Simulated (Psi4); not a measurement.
# SCAN/def2-TZVP (sweep point 8) run of CH2BrCl (bromochloromethane)

Aim: the vertical singlet–triplet gap of CH2BrCl (bromochloromethane) at SCAN/def2-TZVP (sweep point 8), from 2 runs. The job is set up through a Python script.

The calculation is run with Psi4 1.11.

6 further runs of the same task are left out: 6 that didn't finish.

## Step 1: The system as given

CH2BrCl has 5 atoms, charge 0, and is taken as a singlet. As SMILES, `ClCBr`. The coordinates come from a PBE0-D4/def2-TZVP relaxation.

Bond lengths: Cl1–C2 1.755 Å, C2–Br3 1.930 Å, C2–H4 1.085 Å, C2–H5 1.085 Å. Angles: Cl1–C2–Br3 113.3°, Cl1–C2–H4 108.8°, Cl1–C2–H5 108.8°, Br3–C2–H4 107.1°, Br3–C2–H5 107.1°, H4–C2–H5 111.8°.

## Step 2: The energy at SCAN/def2-TZVP (sweep point 8)

The input, calc.py:

```python
import psi4

psi4.set_memory(1600000000)
psi4.set_num_threads(1)
psi4.set_output_file('ch2brcl.out', False)

geom = psi4.geometry("""
Cl    -1.615160     0.158590     0.518920
C      0.000480     0.049280    -0.158560
Br     1.312450    -0.602100     1.097990
H      0.318120     1.039590    -0.466820
H     -0.015900    -0.645360    -0.991530
symmetry c1
""")

options = {'basis': 'def2-TZVP', 'puream': True, 'scf_type': 'pk', 'dft_radial_points': 99, 'dft_spherical_points': 590}
psi4.set_options(options)

energy_value, wavefunction = psi4.energy("scan", molecule=geom, return_wfn=True)
print(f'scan energy: {energy_value:.10f} Eh')
```

Command:

```bash
$ python calc.py
```

ch2brcl.out:

```text
[...]
  Running in c1 symmetry.
[...]
  Nuclear repulsion =  219.356437009983296
[...]
  Multiplicity = 1
[...]
  Nalpha       = 30
  Nbeta        = 30
[...]
    Number of basis functions: 128
[...]
   @RKS iter   1: -3073.45147397565142   -1.14019e+00   1.26924e-02 DIIS/ADIIS
[...]
   @RKS iter   9: -3073.88943755764558   -4.71259e-08   7.50558e-07 DIIS
[...]
    Orbital Energies [Eh]
    ---------------------
    Doubly Occupied:
       1A   -482.282379     2A   -101.228405     3A    -62.307607
       4A    -56.092517     5A    -56.089310     6A    -56.089187
       7A    -10.157107     8A     -9.376734     9A     -8.643027
      10A     -7.122397    11A     -7.113031    12A     -7.112476
      13A     -6.448221    14A     -6.435300    15A     -6.434804
      16A     -2.542598    17A     -2.539358    18A     -2.538996
      19A     -2.529544    20A     -2.529543    21A     -0.855109
      22A     -0.760308    23A     -0.630435    24A     -0.464629
      25A     -0.432920    26A     -0.408944    27A     -0.298470
      28A     -0.295881    29A     -0.272876    30A     -0.269333
[...]
  @RKS Final Energy: -3073.88943755764558
   => Energetics <=
    Nuclear Repulsion Energy =            219.3564370099832956
    One-Electron Energy =               -4707.6944102644501982
    Two-Electron Energy =                1540.4282105941133523
    DFT Exchange-Correlation Energy =    -125.9796748972917726
    Empirical Dispersion Energy =           0.0000000000000000
    VV10 Nonlocal Energy =                  0.0000000000000000
    Total Energy =                      -3073.8894375576455786
[...]
 Multipole Moments:
 ------------------------------------------------------------------------------------
     Multipole            Electronic (a.u.)      Nuclear  (a.u.)        Total (a.u.)
 ------------------------------------------------------------------------------------
 L = 1.  Multiply by 2.5417464519 to convert [e a0] to [Debye]
 Dipole X            :          6.6477685           -6.5299716            0.1177969
 Dipole Y            :         -2.7401268            2.9054683            0.1653414
 Dipole Z            :          4.5672864           -5.1732225           -0.6059361
 Magnitude           :                                                    0.6390403
[...]
```

The script printed:

```text
scan energy: -3073.8894375576 Eh
```

It took 40 s on 1 thread of Intel Xeon at 2.70GHz, shared host; peak memory 0.89 GiB.

## Step 3: The triplet, same level

The input, ch2brcl.py:

```python
import psi4

psi4.set_memory('1600 MB')
psi4.set_num_threads(1)
psi4.core.set_output_file('run.log', False)

m = psi4.geometry("""
0 3
Cl    -1.615160     0.158590     0.518920
C      0.000480     0.049280    -0.158560
Br     1.312450    -0.602100     1.097990
H      0.318120     1.039590    -0.466820
H     -0.015900    -0.645360    -0.991530
symmetry c1
""")

psi4.set_options({
    'reference': 'uks',
    'puream': True,
    'scf_type': 'pk',
    'dft_radial_points': 99,
    'dft_spherical_points': 590,
    'maxiter': 100,
})

e_tot, wfn = psi4.energy('scan/def2-TZVP', return_wfn=True)
print('E =', round(e_tot, 9))
for k, v in sorted(psi4.core.scalar_variables().items()):
    print(f'{k:45s} {v:18.10f}')
```

Command:

```bash
$ python ch2brcl.py
```

run.log:

```text
[...]
  Running in c1 symmetry.
[...]
  Nuclear repulsion =  219.356437009983296
[...]
  Multiplicity = 3
[...]
  Nalpha       = 31
  Nbeta        = 29
[...]
    Number of basis functions: 128
[...]
   @UKS iter   1: -3073.05591952954865   -7.44638e-01   1.35761e-02 ADIIS/DIIS
[...]
   @UKS iter  12: -3073.69762133738368   -1.01297e-07   6.85304e-07 DIIS
[...]
   @S^2 Observed:                2.006945824E+00
[...]
    Orbital Energies [Eh]
    ---------------------
    Alpha Occupied:
       1A   -482.319563     2A   -101.221959     3A    -62.343744
       4A    -56.130552     5A    -56.126969     6A    -56.124518
       7A    -10.096172     8A     -9.369194     9A     -8.679467
      10A     -7.113689    11A     -7.107749    12A     -7.105050
      13A     -6.484845    14A     -6.475656    15A     -6.468506
      16A     -2.581135    17A     -2.579405    18A     -2.574233
      19A     -2.567056    20A     -2.566688    21A     -0.853025
      22A     -0.785641    23A     -0.638668    24A     -0.468502
      25A     -0.429138    26A     -0.411801    27A     -0.343420
      28A     -0.310431    29A     -0.291517    30A     -0.286250
      31A     -0.083494
[...]
  @UKS Final Energy: -3073.69762133738368
   => Energetics <=
    Nuclear Repulsion Energy =            219.3564370099832956
    One-Electron Energy =               -4706.7165828951292497
    Two-Electron Energy =                1539.6589209945391303
    DFT Exchange-Correlation Energy =    -125.9963964467764157
    Empirical Dispersion Energy =           0.0000000000000000
    VV10 Nonlocal Energy =                  0.0000000000000000
    Total Energy =                      -3073.6976213373836799
[...]
 Multipole Moments:
 ------------------------------------------------------------------------------------
     Multipole            Electronic (a.u.)      Nuclear  (a.u.)        Total (a.u.)
 ------------------------------------------------------------------------------------
 L = 1.  Multiply by 2.5417464519 to convert [e a0] to [Debye]
 Dipole X            :          6.8155273           -6.5299716            0.2855556
 Dipole Y            :         -2.8133018            2.9054683            0.0921665
 Dipole Z            :          4.6954734           -5.1732225           -0.4777491
 Magnitude           :                                                    0.5641639
[...]
```

The script printed:

```text
E = -3073.697621337
CURRENT ENERGY                                  -3073.6976213374
CURRENT REFERENCE ENERGY                        -3073.6976213374
DD SOLVATION ENERGY                                 0.0000000000
DFT FUNCTIONAL TOTAL ENERGY                     -3073.6976213374
DFT TOTAL ENERGY                                -3073.6976213374
DFT VV10 ENERGY                                     0.0000000000
DFT XC ENERGY                                    -125.9963964468
GRID ELECTRONS ALPHA                               30.9999998853
GRID ELECTRONS BETA                                28.9999998804
GRID ELECTRONS TOTAL                               59.9999997657
NUCLEAR REPULSION ENERGY                          219.3564370100
ONE-ELECTRON ENERGY                             -4706.7165828951
PCM POLARIZATION ENERGY                             0.0000000000
PE ENERGY                                           0.0000000000
SCF ITERATION ENERGY                            -3073.6976213374
SCF ITERATIONS                                     12.0000000000
SCF TOTAL ENERGY                                -3073.6976213374
TWO-ELECTRON ENERGY                              1539.6589209945
XC GRID RADIAL POINTS                              99.0000000000
XC GRID SPHERICAL POINTS                          590.0000000000
XC GRID TOTAL POINTS                           273514.0000000000
```

Run time: 68 s. Hardware: 1 thread of Intel Xeon at 2.70GHz, shared host; peak memory 0.89 GiB.

## Step 4: Summary of results

Level: SCAN/def2-TZVP (sweep point 8).

| quantity | value |
| --- | --- |
| singlet: total energy | -3073.88944 Eh |
| singlet: dipole moment | 1.62 D |
| singlet: HOMO energy | -7.33 eV |
| singlet: LUMO energy | -1.41 eV |
| singlet: HOMO–LUMO gap | 5.92 eV |
| triplet: total energy | -3073.69762 Eh |
| triplet: dipole moment | 1.43 D |
| triplet: HOMO energy (highest over α and β) | -2.27 eV |
| triplet: ⟨S²⟩ | 2.007 |
| vertical energy of the triplet above the singlet | 5.220 eV |

In words: At this shape the triplet lies 5.22 eV (504 kJ/mol) above the singlet.
